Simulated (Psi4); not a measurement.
**A workflow on HfHSeCl3 (SMILES [Cl][Hf]([Cl])([Cl])[SeH])**

We compute a series of 11 runs (PBE-D4/def2-SVP, PBE0-D4/def2-TZVP, PBE-D4/def2-TZVPP, r2SCAN-D4/def2-TZVPP, B3LYP-D4/def2-TZVPP, PBE0-D4/def2-TZVPP, wB97M-V/def2-TZVPP, MP2/def2-QZVPP) of HfHSeCl3. 

The results are computed with Psi4 1.11.

### Step 1. The molecule

HfHSeCl3: 6 atoms, total charge 0, spin state singlet. SMILES: `[Cl][Hf]([Cl])([Cl])[SeH]`. Geometry: a GFN2-xTB, rattled relaxation, a rough one for these elements and not checked as a minimum. The run starts from this shape.

Bond lengths: Cl1–Hf2 2.222 Å, Hf2–Cl3 2.320 Å, Hf2–Cl4 2.248 Å, Hf2–Se5 2.441 Å, Se5–H6 1.514 Å. Angles: Cl1–Hf2–Cl3 105.7°, Cl1–Hf2–Cl4 107.6°, Cl1–Hf2–Se5 108.4°, Cl3–Hf2–Cl4 101.5°, Cl3–Hf2–Se5 116.0°, Cl4–Hf2–Se5 116.8°, Hf2–Se5–H6 99.9°.

### Step 2. A structure relaxation at PBE-D4/def2-SVP (density fitting, core potential) (run 1)

job.in

```
memory 3.3 GB

molecule geom {
  0 1
  Cl    -2.044281    -0.243355    -0.655132
  Hf     0.156247    -0.258356    -0.343937
  Cl     1.072683     0.569628    -2.307372
  Cl     0.837630    -2.400188    -0.400738
  Se     0.655718     1.003095     1.684914
  H     -0.744684     1.414538     2.085605
  symmetry c1
}

set basis def2-SVP
set scf_type df
set geom_maxiter 60
set max_force_g_convergence 0.0005

energy_value = optimize("pbe-d4")
```

Run with:

```
psi4 job.in job.out -n 2
```

job.out:

```text
Psi4 1.11 release

gradient() will perform analytic gradient computation.

   => Loading Basis Set <=

    Name: DEF2-SVP
    Role: ORBITAL
    Keyword: BASIS

    !!!  WARNING: ECP capability is in beta. Please check occupations closely.  !!!

   => PBE-D4(BJ,EEQ)ATM: Empirical Dispersion <=

        a1 =       0.385750
        a2 =       4.806885
       alp =      16.000000
        s6 =       1.000000
        s8 =       0.959481
        s9 =       1.000000
        ga =       3.000000
        gc =       2.000000
        wf =       6.000000

         ---------------------------------------------------------
                                   SCF
                              RKS Reference
                        2 Threads,   3147 MiB Core
         ---------------------------------------------------------

  ==> Geometry <==

    Molecular point group: c1
    Full point group: C1

    Geometry (in Angstrom), charge = 0, multiplicity = 1:

       Center              X                  Y                   Z               Mass
    ------------   -----------------  -----------------  -----------------  -----------------
         CL          -2.249552239828    -0.141043527998    -0.538272416993    34.968852682000
         HF          -0.049024239828    -0.156044527998    -0.227077416993   179.946557000000
         CL           0.867411760172     0.671939472002    -2.190512416993    34.968852682000
         CL           0.632358760172    -2.297876527998    -0.283878416993    34.968852682000
         SE           0.450446760172     1.105406472002     1.801773583007    79.916521800000
         H           -0.949955239828     1.516849472002     2.202464583007     1.007825032230

  Running in c1 symmetry.

  Rotational constants: A =      0.03759  B =      0.02204  C =      0.02173 [cm^-1]
  Rotational constants: A =   1126.90618  B =    660.67395  C =    651.36964 [MHz]
  Nuclear repulsion =  612.862567920065203

  Charge       = 0
  Multiplicity = 1
  Electrons    = 98
  Nalpha       = 49
  Nbeta        = 49

  ==> Algorithm <==

  SCF Algorithm Type is DF.
  DIIS enabled.
  MOM disabled.
  Fractional occupation disabled.
  Guess Type is SAD.
  Energy threshold   = 1.00e-08
  Density threshold  = 1.00e-08
  Integral threshold = 1.00e-12

  ==> Primary Basis <==

  Basis Set: DEF2-SVP
    Blend: DEF2-SVP
    Number of shells: 51
    Number of basis functions: 123
    Number of Cartesian functions: 134
    Spherical Harmonics?: true
    Max angular momentum: 3

  Core potential: DEF2-SVP
    Number of shells: 4
    Number of ECP primitives: 10
    Number of ECP core electrons: 60
    Max angular momentum: 3

  ==> DFT Potential <==

   => LibXC <=

    Version 7.1.2

   => Composite Functional: PBE-D4BJEEQATM <=

    PBE GGA Exchange-Correlation Functional

    Deriv               =              1
    GGA                 =           TRUE
    Meta                =          FALSE

    Exchange Hybrid     =          FALSE
    MP2 Hybrid          =          FALSE

   => Exchange Functionals <=

    1.0000     XC_GGA_X_PBE

   => Correlation Functionals <=

    1.0000     XC_GGA_C_PBE

   => LibXC Density Thresholds  <==

    XC_GGA_C_PBE:  1.00E-12
    XC_GGA_X_PBE:  1.00E-15

   => Molecular Quadrature <=

    Radial Scheme          =       TREUTLER
    Pruning Scheme         =           NONE
    Nuclear Scheme         =       TREUTLER

    Blocking Scheme        =         OCTREE
    BS radius alpha        =              1
    Pruning alpha          =              1
    Radial Points          =             75
    Spherical Points       =            302
    Total Points           =         129921
    Total Blocks           =           1099
    Max Points             =            256
    Max Functions          =            107
    Weights Tolerance      =       1.00E-15

   => Loading Basis Set <=

    Name: (DEF2-SVP AUX)
    Role: JKFIT
    Keyword: DF_BASIS_SCF

  ==> Integral Setup <==

  DFHelper Memory: AOs need 0.102 GiB; user supplied 2.015 GiB.
  SCF_SUBTYPE=INCORE selected. In-core MEM_DF algorithm will be used.
  Using in-core AOs.

  ==> MemDFJK: Density-Fitted J/K Matrices <==

    J tasked:                   Yes
    K tasked:                    No
    wK tasked:                   No
    Memory [MiB]:              2063
    Algorithm:                 Core
    Schwarz Cutoff:           1E-12
    Mask sparsity (%):       9.0422
    Fitting Condition:        1E-10

   => Auxiliary Basis Set <=

  Basis Set: (DEF2-SVP AUX)
    Blend: DEF2-UNIVERSAL-JKFIT
    Number of shells: 225
    Number of basis functions: 895
    Number of Cartesian functions: 1197
    Spherical Harmonics?: true
    Max angular momentum: 6

  Cached 100.0% of DFT collocation blocks in 0.290 [GiB].

  Minimum eigenvalue in the overlap matrix is 6.9849861937E-03.
  Reciprocal condition number of the overlap matrix is 1.6639661307E-03.
    Using symmetric orthogonalization.

  ==> Pre-Iterations <==

  SCF Guess: Superposition of Atomic Densities via on-the-fly atomic UHF (no occupation information).

   -------------------------
    Irrep   Nso     Nmo
   -------------------------
     A        123     123
   -------------------------
    Total     123     123
   -------------------------

  ==> Iterations <==

                           Total Energy        Delta E     RMS |[F,P]|

[... 3 lines left out ...]
   @DF-RKS iter   3: -3829.31210059020441   -1.80890e+00   3.26751e-03 DIIS/ADIIS
[... 4 lines left out ...]
   @DF-RKS iter   8: -3829.42329112133257   -1.45100e-05   1.13185e-05 DIIS
[... 4 lines left out ...]
   @DF-RKS iter  13: -3829.42329239677110   -9.09495e-12   1.12624e-08 DIIS
[... 38 lines left out ...]
    Nuclear Repulsion Energy =            612.8625679200652030
[... 4 lines left out ...]
    VV10 Nonlocal Energy =                  0.0000000000000000
[... 98 lines left out ...]
    Weights Tolerance      =       1.00E-15
[... 142 lines left out ...]
    Weights Tolerance      =       1.00E-15
[... 62 lines left out ...]
   @DF-RKS iter   2: -3829.42432264389981    1.11100e-02   1.20570e-03 DIIS/ADIIS
[... 4 lines left out ...]
   @DF-RKS iter   7: -3829.43806274812277   -1.31032e-07   8.82759e-07 DIIS
[... 4 lines left out ...]
  Energy and wave function converged.
[... 18 lines left out ...]
    Two-Electron Energy =                2261.7989753638298680
[... 18 lines left out ...]
 Dipole X            :         -4.0027641            3.7761800           -0.2265841
[... 97 lines left out ...]
	Measures of convergence in internal coordinates in au.
[... 112 lines left out ...]
   @DF-RKS iter   0: -3829.44235973590094   -3.82944e+03   1.82277e-03
[... 4 lines left out ...]
   @DF-RKS iter   5: -3829.43961713566387   -1.81298e-06   5.43220e-06 DIIS
[... 4 lines left out ...]
   @DF-RKS iter  10: -3829.43961741950034   -9.09495e-13   3.11268e-09 DIIS
[... 18 lines left out ...]
    One-Electron Energy =               -6505.6703741463052211
[... 4 lines left out ...]
    Total Energy =                      -3829.4396174195003368
[... 110 lines left out ...]
	                                 ==> Convergence Check <==
[... 118 lines left out ...]
                           Total Energy        Delta E     RMS |[F,P]|
[... 5 lines left out ...]
   @DF-RKS iter   4: -3829.44063941233571   -8.15235e-05   3.01235e-05 DIIS
[... 4 lines left out ...]
   @DF-RKS iter   9: -3829.44064791105347   -8.41283e-11   2.60264e-08 DIIS
[... 18 lines left out ...]
    Nuclear Repulsion Energy =            593.2529784236425030
[... 4 lines left out ...]
    VV10 Nonlocal Energy =                  0.0000000000000000
[... 61 lines left out ...]
    Weights Tolerance      =       1.00E-15
[... 131 lines left out ...]
    Weights Tolerance      =       1.00E-15
[... 35 lines left out ...]
   @DF-RKS iter   3: -3829.44067489090503   -2.87371e-05   3.76979e-06 DIIS
[... 4 lines left out ...]
   @DF-RKS iter   8: -3829.44067501014479   -6.82121e-12   9.04349e-09 DIIS
[... 18 lines left out ...]
    One-Electron Energy =               -6513.2325826281012269
[... 4 lines left out ...]
    Total Energy =                      -3829.4406750101447869
[... 110 lines left out ...]
	                                 ==> Convergence Check <==
[... 112 lines left out ...]
                           Total Energy        Delta E     RMS |[F,P]|
[... 5 lines left out ...]
   @DF-RKS iter   4: -3829.44067863646296   -2.35866e-07   2.09273e-06 DIIS
[... 4 lines left out ...]
  Energy and wave function converged.
[... 18 lines left out ...]
    Two-Electron Energy =                2267.9572752413123453
[... 18 lines left out ...]
 Dipole X            :         -8.4768725            8.2562170           -0.2206555
[... 97 lines left out ...]
	Measures of convergence in internal coordinates in au.
[... 101 lines left out ...]
   @DF-RKS iter   0: -3829.44083929649059   -3.82944e+03   1.57275e-04
[... 4 lines left out ...]
   @DF-RKS iter   5: -3829.44068142187325   -1.44978e-08   2.67224e-07 DIIS
[... 30 lines left out ...]
    Final Occupation by Irrep:
[... 5 lines left out ...]
  @DF-RKS Final Energy: -3829.44068142262404

   => Energetics <=

    Nuclear Repulsion Energy =            593.7498266194662619
    One-Electron Energy =               -6513.7734812396884081
    Two-Electron Energy =                2267.9262175717803984
    DFT Exchange-Correlation Energy =    -177.3347214415425697
    Empirical Dispersion Energy =          -0.0085229326396621
    VV10 Nonlocal Energy =                  0.0000000000000000
    Total Energy =                      -3829.4406814226240385

Computation Completed

Properties will be evaluated at   0.000000,   0.000000,   0.000000 [a0]

Properties computed using the SCF density matrix

 Multipole Moments:

 ------------------------------------------------------------------------------------
     Multipole            Electronic (a.u.)      Nuclear  (a.u.)        Total (a.u.)
 ------------------------------------------------------------------------------------

 L = 1.  Multiply by 2.5417464519 to convert [e a0] to [Debye]
 Dipole X            :         -8.4340456            8.2151675           -0.2188781
 Dipole Y            :        -16.6158754           16.7644992            0.1486238
 Dipole Z            :        -27.3423271           27.5522728            0.2099457
 Magnitude           :                                                    0.3377482

 ------------------------------------------------------------------------------------

	total time  =         16 seconds =       0.27 minutes

         ------------------------------------------------------------
                                   SCF GRAD
         ------------------------------------------------------------

  ==> Geometry <==

    Molecular point group: c1
    Full point group: C1

    Geometry (in Angstrom), charge = 0, multiplicity = 1:

       Center              X                  Y                   Z               Mass
    ------------   -----------------  -----------------  -----------------  -----------------
         CL          -2.433326388983    -0.104699853228    -0.494108998271    34.968852682000
         HF          -0.100441822757    -0.178498913854    -0.296865278242   179.946557000000
         CL           0.948539058486     0.847307668244    -2.120503454781    34.968852682000
         CL           0.714416358413    -2.362182100662    -0.083776239517    34.968852682000
         SE           0.574327775055     1.093245113802     1.823935098031    79.916521800000
         H           -0.878256552444     1.375806875605     2.001232648181     1.007825032230

  Nuclear repulsion =  593.749826619466376

   => Molecular Quadrature <=

    Radial Scheme          =       TREUTLER
    Pruning Scheme         =           NONE
    Nuclear Scheme         =       TREUTLER

    Blocking Scheme        =         OCTREE
    BS radius alpha        =              1
    Pruning alpha          =              1
    Radial Points          =             75
    Spherical Points       =            302
    Total Points           =         129973
    Total Blocks           =           1093
    Max Points             =            256
    Max Functions          =            107
    Weights Tolerance      =       1.00E-15

  -Total Gradient:
     Atom            X                  Y                   Z
    ------   -----------------  -----------------  -----------------
       1        0.000178258181     0.000017906278    -0.000137608526
       2        0.000140406822    -0.000071009720    -0.000090919676
       3        0.000250545925     0.000162452902    -0.000064304198
       4        0.000064489845     0.000044201224    -0.000044756475
       5        0.000040423974    -0.000090285361    -0.000017059066
       6        0.000046490563    -0.000091798489     0.000029531083

	total time  =          9 seconds =       0.15 minutes

    			-----------------------------------------

    			 OPTKING 3.0: for geometry optimizations

    			        with contributions from

    			-----------------------------------------

	                            ===> Fragment 1 <==

	 Z (Atomic Numbers)          Masses                          Geom
	      17.000000            34.968853         -4.59832045 -0.19785405 -0.93373068
	      72.000000            179.946557        -0.18980754 -0.33731406 -0.56099407
	      17.000000            34.968853          1.79247904  1.60117944 -4.00717078
	      17.000000            34.968853          1.35005126 -4.46387723 -0.15831415
	      34.000000            79.916522          1.08532220  2.06593385  3.44673781
	       1.000000             1.007825         -1.65966435  2.59989820  3.78178162

	 - Coordinate -           - BOHR/RAD -       - ANG/DEG -
	 R(1,2)           =         4.426440           2.342371
	 R(2,3)           =         4.423048           2.340576
	 R(2,4)           =         4.422877           2.340486
[... 11 lines of this table left out ...]
	 D(4,2,5,6)       =        -2.153231        -123.371067

	        --- Internal Coordinate Step in ANG or DEG, aJ/ANG or AJ/DEG ---
	-------------------------------------------------------------------------------
	           Coordinate      Previous         Force          Change          New
	           ----------      --------        ------          ------        ------
	               R(1,2)       2.34237        0.00029        0.00016       2.34253
	               R(2,3)       2.34058       -0.00098       -0.00082       2.33976
	               R(2,4)       2.34049        0.00044        0.00024       2.34072
[... 11 lines of this table left out ...]
	           D(4,2,5,6)    -123.37107       -0.00001       -0.08588    -123.45695
	-------------------------------------------------------------------------------

	                                 ==> Convergence Check <==

	Measures of convergence in internal coordinates in au.

	Criteria marked as inactive (o), active & met (*), and active & unmet ( ).

	----------------------------------------------------------------------------------------------
	   Step    Total Energy     Delta E     Max Force     RMS Force      Max Disp      RMS Disp
	----------------------------------------------------------------------------------------------
	  Convergence Criteria              o    5.00e-04 *             o             o             o
	----------------------------------------------------------------------------------------------
	     7   -3829.44068142   -2.74e-06 o    1.73e-04 *    8.54e-05 o    1.55e-03 o    8.10e-04 o  ~
	----------------------------------------------------------------------------------------------

Next Geometry in Ang
	Fragment 1 (Ang)

	   Cl  -2.4334013816  -0.1040833517  -0.4936477262
	   Hf  -0.1004082158  -0.1784629785  -0.2960088493
	   Cl   0.9481252986   0.8461432039  -2.1195296792
	   Cl   0.7152538694  -2.3623423342  -0.0854280364
	   Se   0.5742505658   1.0935768411   1.8246137712
	    H  -0.8785617085   1.3761474093   1.9999142953

    Final optimized geometry and variables:
    Molecular point group: c1
    Full point group: C1

    Geometry (in Angstrom), charge = 0, multiplicity = 1:

    CL          -2.433326388983    -0.104699853228    -0.494108998271
    HF          -0.100441822757    -0.178498913854    -0.296865278242
    CL           0.948539058486     0.847307668244    -2.120503454781
    CL           0.714416358413    -2.362182100662    -0.083776239517
    SE           0.574327775055     1.093245113802     1.823935098031
    H           -0.878256552444     1.375806875605     2.001232648181

    Psi4 run time: 0:04:36.30

[set-up sections that repeat, and orbital energies of the middle runs, are left out above]
```

The script printed:

```text
Optimizer: Optimization complete!
```

It took 4.7 min on 2 threads of Intel Xeon at 2.50GHz (Skylake/Cascade Lake), shared host; peak memory 0.8 GiB.

The path in brief:

```
step  energy from the first frame kept (eV)  largest force (eV/Å)
   0                                 0.0000                2.3509
   1                                -0.4019                0.3116
   2                                -0.4442                0.2424
   3                                -0.4723                0.0669
   4                                -0.4730                0.0216
   5                                -0.4731                0.0363
   6                                -0.4732                0.0157
```

After the run. Bond lengths: Cl1–Hf2 2.342 Å, Hf2–Cl3 2.341 Å, Hf2–Cl4 2.340 Å, Hf2–Se5 2.563 Å, Se5–H6 1.490 Å. Angles: Cl1–Hf2–Cl3 111.5°, Cl1–Hf2–Cl4 112.6°, Cl1–Hf2–Se5 108.4°, Cl3–Hf2–Cl4 108.9°, Cl3–Hf2–Se5 108.0°, Cl4–Hf2–Se5 107.2°, Hf2–Se5–H6 86.3°.

(Continued in part 2 of 3.)
